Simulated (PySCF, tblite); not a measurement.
# C3H10SeSi: geometry, infrared bands and NMR shifts

What infrared bands and NMR shifts should C3H10SeSi (`C[Si](C)(C)[SeH]`) show?

Programs: tblite 0.8.0 and PySCF 2.14.0, with density-fitted response routines of our own. Each step states its level of theory. These are calculated values for one molecule in the gas phase, unless marked as measured. Atoms count from 0, in the outputs and in this text.

## 1. The molecule as given

15 atoms, charge 0, multiplicity 1; geometry from: force field or distance geometry start.

Bonds of the start (Å): C0–Si1 1.86, Si1–C2 1.83, Si1–C3 1.85, Si1–Se4 2.31, C0–H5 1.13, C0–H6 1.10, C0–H7 1.11, C2–H8 1.12, C2–H9 1.12, C2–H10 1.09, C3–H11 1.08, C3–H12 1.13, C3–H13 1.11, Se4–H14 1.52.

## 2. Geometry optimisation with GFN2-xTB

Job settings and geometry (Å):

```
{"job": {"kind": "relax", "xc": "GFN2-xTB", "basis": "xTB"}, "charge": 0, "multiplicity": 1}
C     -0.430400     1.737700     0.251000
Si     0.064500    -0.049300     0.147300
C     -0.990100    -0.943900    -1.056100
C      1.883700    -0.213200    -0.160100
Se    -0.334000    -0.945400     2.236700
H     -1.545300     1.730800     0.435000
H     -0.230600     2.288300    -0.683800
H      0.118800     2.203300     1.095100
H     -1.807400    -0.262800    -1.406900
H     -1.506600    -1.778200    -0.510400
H     -0.486000    -1.297600    -1.961500
H      2.242600     0.271200    -1.060300
H      2.394700     0.277700     0.720800
H      2.245000    -1.262000    -0.175900
H     -1.623100    -1.748600     2.107200
```

The run is started by

```bash
> OMP_NUM_THREADS=1 python probes_run.py task.json out
```

One launch serves the whole session: the jobs run in the order shown.

The program printed:

```text
step      E/eV     max force
  0    -446.65317    2.462
  1    -446.86499    0.874
  2    -446.92979    0.539
  3    -446.96261    0.525
  4    -447.00099    0.660
  5    -447.02548    0.607
  6    -447.04430    0.372
  7    -447.05363    0.288
  8    -447.06076    0.247
  9    -447.06469    0.241
 10    -447.06784    0.148
 11    -447.06949    0.080
 12    -447.07052    0.101
 13    -447.07181    0.126
 14    -447.07342    0.123
 15    -447.07493    0.142
 16    -447.07604    0.109
 17    -447.07687    0.097
 18    -447.07763    0.098
 19    -447.07829    0.073
 20    -447.07872    0.058
 21    -447.07900    0.053
 22    -447.07924    0.052
 23    -447.07953    0.047
 24    -447.07990    0.069
 25    -447.08037    0.085
 26    -447.08088    0.080
 27    -447.08133    0.051
 28    -447.08170    0.063
 29    -447.08204    0.062
 30    -447.08235    0.043
 31    -447.08254    0.035
 32    -447.08262    0.024
 33    -447.08267    0.024
 34    -447.08278    0.037
 35    -447.08300    0.057
 36    -447.08344    0.080
 37    -447.08409    0.085
 38    -447.08466    0.056
 39    -447.08497    0.042
 40    -447.08513    0.040
 41    -447.08529    0.039
 42    -447.08556    0.054
 43    -447.08585    0.056
 44    -447.08608    0.037
 45    -447.08623    0.030
 46    -447.08636    0.033
 47    -447.08649    0.033
 48    -447.08663    0.032
 49    -447.08680    0.038
 50    -447.08713    0.059
 51    -447.08785    0.089
 52    -447.08923    0.137
 53    -447.09097    0.149
 54    -447.09317    0.133
 55    -447.09346    0.154
 56    -447.09047    0.374
 57    -447.09641    0.054
 58    -447.09726    0.059
 59    -447.09781    0.232
 60    -447.09908    0.069
 61    -447.09967    0.066
 62    -447.10093    0.103
 63    -447.10151    0.051
 64    -447.10217    0.047
 65    -447.10302    0.071
 66    -447.10338    0.056
 67    -447.10360    0.039
 68    -447.10397    0.051
 69    -447.10424    0.064
 70    -447.10451    0.064
 71    -447.10507    0.077
 72    -447.10590    0.070
 73    -447.10687    0.078
 74    -447.10794    0.075
 75    -447.10884    0.076
 76    -447.10961    0.092
 77    -447.10561    0.293
 78    -447.11050    0.086
 79    -447.11082    0.046
 80    -447.11119    0.039
 81    -447.11140    0.131
 82    -447.11189    0.033
 83    -447.11209    0.029
 84    -447.11252    0.031
 85    -447.11262    0.018
 86    -447.11268    0.028
 87    -447.11272    0.018
 88    -447.11278    0.017
 89    -447.11283    0.024
 90    -447.11289    0.023
 91    -447.11295    0.017
 92    -447.11300    0.015
 93    -447.11303    0.017
 94    -447.11307    0.018
 95    -447.11314    0.021
 96    -447.11324    0.025
 97    -447.11339    0.029
 98    -447.11357    0.037
 99    -447.11375    0.040
100    -447.11392    0.030
101    -447.11404    0.021
102    -447.11410    0.013
103    -447.11413    0.013
104    -447.11416    0.013
105    -447.11419    0.014
106    -447.11421    0.014
107    -447.11423    0.012
108    -447.11426    0.022
109    -447.11431    0.024
110    -447.11437    0.021
111    -447.11442    0.018
112    -447.11446    0.018
113    -447.11452    0.025
114    -447.11463    0.043
115    -447.11483    0.060
116    -447.11514    0.065
117    -447.11543    0.043
118    -447.11559    0.022
119    -447.11561    0.034
120    -447.11565    0.013
121    -447.11566    0.020
122    -447.11568    0.010
123    -447.11570    0.009
```

Hardware: 1 thread of Intel Xeon at 2.50GHz, shared host.

The steps of the relaxation: (not every step is listed)

```tsv
step	energy from step 0 (eV)	largest force (eV/Å)
0	0.0000	2.4620
1	-0.2118	0.8736
2	-0.2766	0.5395
3	-0.3094	0.5248
4	-0.3478	0.6603
5	-0.3723	0.6068
6	-0.3911	0.3719
7	-0.4005	0.2880
8	-0.4076	0.2471
19	-0.4251	0.0734
30	-0.4292	0.0433
41	-0.4321	0.0386
52	-0.4361	0.1372
63	-0.4483	0.0508
74	-0.4548	0.0751
85	-0.4595	0.0185
96	-0.4601	0.0248
107	-0.4611	0.0123
118	-0.4624	0.0217
119	-0.4624	0.0336
120	-0.4625	0.0133
121	-0.4625	0.0196
122	-0.4625	0.0100
123	-0.4625	0.0092
```

Distances of close pairs at the start and the end, largest changes first:

```tsv
bond	before (Å)	after (Å)	change (Å)
Se4–H14	1.524	1.431	-0.094
Si1–C2	1.833	1.907	+0.074
C0–Si1	1.857	1.907	+0.050
Si1–C3	1.852	1.901	+0.049
C3–H12	1.131	1.086	-0.044
C0–H5	1.130	1.086	-0.044
C2–H9	1.123	1.086	-0.037
C2–H8	1.120	1.086	-0.034
```

The final coordinates are the input of the step that follows.

## 3. Harmonic vibrations with GFN2-xTB

Job settings and geometry (Å):

```
{"job": {"kind": "ir", "xc": "GFN2-xTB", "basis": "xTB"}, "charge": 0, "multiplicity": 1}
C     -0.478314     1.731685     0.297548
Si     0.047246    -0.096486     0.165075
C     -0.977318    -1.019579    -1.152059
C      1.918615    -0.306525    -0.098665
Se    -0.348004    -1.106922     2.240600
H     -1.541192     1.819292     0.504232
H     -0.274081     2.267019    -0.623900
H      0.055097     2.231918     1.100391
H     -2.042595    -0.895998    -0.979642
H     -0.762432    -2.083974    -1.135039
H     -0.757127    -0.650230    -2.148227
H      2.243671     0.149191    -1.028121
H      2.476598     0.150806     0.713490
H      2.185812    -1.359041    -0.128761
H     -1.750387    -0.823164     2.251166
```

The program printed:

```text
mode    cm-1     km/mol
  1      56.2     11.74
  2      89.3      2.56
  3      97.2      0.08
  4     101.5      0.29
  5     125.2      1.58
  6     129.1      3.63
  7     163.3      5.65
  8     180.6      8.05
  9     181.1      8.79
 10     311.2     57.77
 11     562.9      9.32
 12     638.5     34.19
 13     736.3     12.30
 14     745.6      6.48
 15     774.3      0.06
 16     790.3      2.95
 17     795.0      1.90
 18     853.1    185.53
 19     853.6    309.05
 20     857.7    202.25
 21    1362.7     21.72
 22    1364.0     24.50
 23    1366.9      2.93
 24    1468.4      0.03
 25    1471.5      0.05
 26    1472.1      0.05
 27    1474.2      2.91
 28    1474.6      1.36
 29    1477.8      0.24
 30    2109.8    388.80
 31    3035.3     18.10
 32    3036.2     21.59
 33    3036.9      7.53
 34    3040.1     11.42
 35    3042.3     20.26
 36    3045.5     12.13
 37    3047.7      4.12
 38    3048.2      2.32
 39    3052.6     81.37
```

The strongest bands and the atoms that carry them (share of the mass-weighted mode):

```tsv
cm⁻¹	km/mol	atoms
311	57.8	Si1 59 %, Se4 23 %
638	34.2	C0 23 %, C2 23 %, C3 22 %, Si1 11 %
853	185.5	Si1 20 %, H13 18 %, H12 16 %
854	309.1	H11 13 %, Si1 13 %, H10 12 %, H8 12 %
858	202.2	Si1 20 %, H9 11 %, H7 10 %
1364	24.5	H13 13 %, H12 13 %, H11 12 %
2110	388.8	H14 99 %
3053	81.4	H10 39 %, H6 30 %, H11 21 %
```

## 4. Nuclear shieldings: PBE0/pcSseg-1

The job, as its differences from that of step 3:

```diff
@@ -1,2 +1,2 @@
-{"job": {"kind": "ir", "xc": "GFN2-xTB", "basis": "xTB"}, "charge": 0, "multiplicity": 1}
+{"job": {"kind": "nmr", "xc": "PBE0", "basis": "pcSseg-1"}, "charge": 0, "multiplicity": 1}
 C     -0.478314     1.731685     0.297548
```

With the program's defaults for keys left out, this is: GIAO PBE0/pcSseg-1 NMR shielding, non-relativistic, gas phase.

The program printed:

```text
coarse grid: 54008 points
cycle   1  E = -2810.5380864933  dE = -9.039e-01  |g| = 8.022e-01  |ddm| = 3.442e+00
cycle   2  E = -2810.5377223633  dE =  3.641e-04  |g| = 6.006e-01  |ddm| = 8.108e-01
cycle   3  E = -2810.6066236082  dE = -6.890e-02  |g| = 1.179e-01  |ddm| = 5.027e-01
cycle   4  E = -2810.6101169125  dE = -3.493e-03  |g| = 1.987e-02  |ddm| = 1.323e-01
cycle   5  E = -2810.6102277925  dE = -1.109e-04  |g| = 7.515e-03  |ddm| = 3.725e-02
cycle   6  E = -2810.6102412945  dE = -1.350e-05  |g| = 7.355e-04  |ddm| = 9.710e-03
cycle   7  E = -2810.6102413812  dE = -8.664e-08  |g| = 2.299e-04  |ddm| = 9.531e-04
final grid: 112344 points
cycle   8  E = -2810.6102496729  dE = -2.780e-08  |g| = 2.487e-04  |ddm| = 1.299e-03
cycle   9  E = -2810.6102496709  dE =  1.999e-09  |g| = 2.745e-04  |ddm| = 5.467e-04
cycle  10  E = -2810.6102496885  dE = -1.753e-08  |g| = 2.293e-05  |ddm| = 2.723e-04
cycle  11  E = -2810.6102496886  dE = -1.583e-10  |g| = 3.706e-06  |ddm| = 3.169e-05
converged SCF energy = -2810.6102496886

GIAO shielding tensors (ppm)
atom      isotropic    diamagn.    paramagn.     s11        s22        s33       span
  0 C      180.003     254.933     -74.930    171.520    176.062    192.426     20.905
  1 Si     321.373     879.321    -557.948    297.462    332.292    334.367     36.905
  2 C      180.039     254.950     -74.911    171.101    176.624    192.391     21.290
  3 C      185.874     254.364     -68.490    181.256    182.313    194.052     12.796
  4 Se    2149.729    3002.399    -852.670   1991.630   2007.294   2450.263    458.633
  5 H       31.350      31.513      -0.164     27.224     29.548     37.277     10.053
  6 H       31.444      31.565      -0.120     26.788     28.312     39.233     12.445
  7 H       31.177      30.938       0.240     26.926     29.155     37.451     10.525
  8 H       31.339      31.505      -0.166     27.267     29.417     37.332     10.065
  9 H       31.183      30.929       0.255     26.873     29.239     37.437     10.564
 10 H       31.442      31.567      -0.124     26.798     28.343     39.186     12.388
 11 H       31.465      31.126       0.339     26.862     28.268     39.265     12.402
 12 H       31.272      30.656       0.616     26.524     29.413     37.878     11.354
 13 H       31.267      30.673       0.595     26.624     29.307     37.871     11.246
 14 H       31.999      31.824       0.175     22.073     26.857     47.066     24.993
```

It took 59 s on 1 thread of Intel Xeon at 2.50GHz, shared host; peak memory 0.75 GiB.

Shifts follow as δ = σ(reference) − σ, with reference shieldings (ppm) from runs at the same level and on the same kind of geometry: ¹H TMS 31.72, ¹³C TMS 186.9, ²⁹Si TMS 349.2, ⁷⁷Se Me2Se 1758. The references are single molecules in the gas phase. Atoms listed in one row are averaged.

```tsv
atoms	environment	σ (ppm)	δ (ppm)
C0, C2, C3	methyl carbon bonded to Si	182.0	5.0
H5, H6, H7, H8, H9 and 4 more	hydrogen on a methyl carbon bonded to Si	31.33	0.39
H14	hydrogen on a selenium bonded to Si	32.00	-0.28
Si1	silicon bonded to 3 C, Se	321.4	27.8
Se4	selenium bonded to Si, H	2150	-391
```

Charges from the same density, by scheme (e):

```tsv
atoms	Mulliken	IAO	Hirshfeld	ESP fit
C0, C2, C3	-0.61	-0.72	-0.22	-0.68
Si1	0.88	0.96	0.38	0.77
Se4	-0.45	-0.28	-0.13	-0.40
```

Mayer bond orders: C0–Si1 0.97, Si1–C2 0.96, Si1–C3 0.98, Si1–Se4 0.93.

## 5. Outcome

| quantity | value |
| --- | --- |
| strongest single infrared mode (GFN2-xTB) | 2110 cm⁻¹, 389 km/mol |
| zero-point energy (GFN2-xTB) | 73.6 kcal/mol |
| ¹³C shifts against TMS (PBE0/pcSseg-1, means over atoms taken as alike) | 5.0 ppm |
| ¹H shifts against TMS (PBE0/pcSseg-1, means over atoms taken as alike) | 0.39, -0.28 ppm |
| ²⁹Si shifts against TMS (PBE0/pcSseg-1) | 27.8 ppm |
| ⁷⁷Se shifts against Me2Se (PBE0/pcSseg-1) | -391 ppm |

Relaxing lowered the energy by 0.463 eV in 123 steps; the close pair that moved most is Se4–H14, from 1.524 to 1.431 Å. All 39 modes are real, so the xTB geometry is a minimum. The strongest single mode, at 2110 cm⁻¹, moves mainly H14. Unscaled tight-binding wavenumbers are off by several per cent, some by more. Its intensities can rank the bands wrongly. At PBE0/pcSseg-1: The largest span, 459 ppm, is at Se4, where the paramagnetic term is -853 ppm. Spin-orbit coupling is left out, which matters for shieldings and couplings at and beside the heavy atoms.
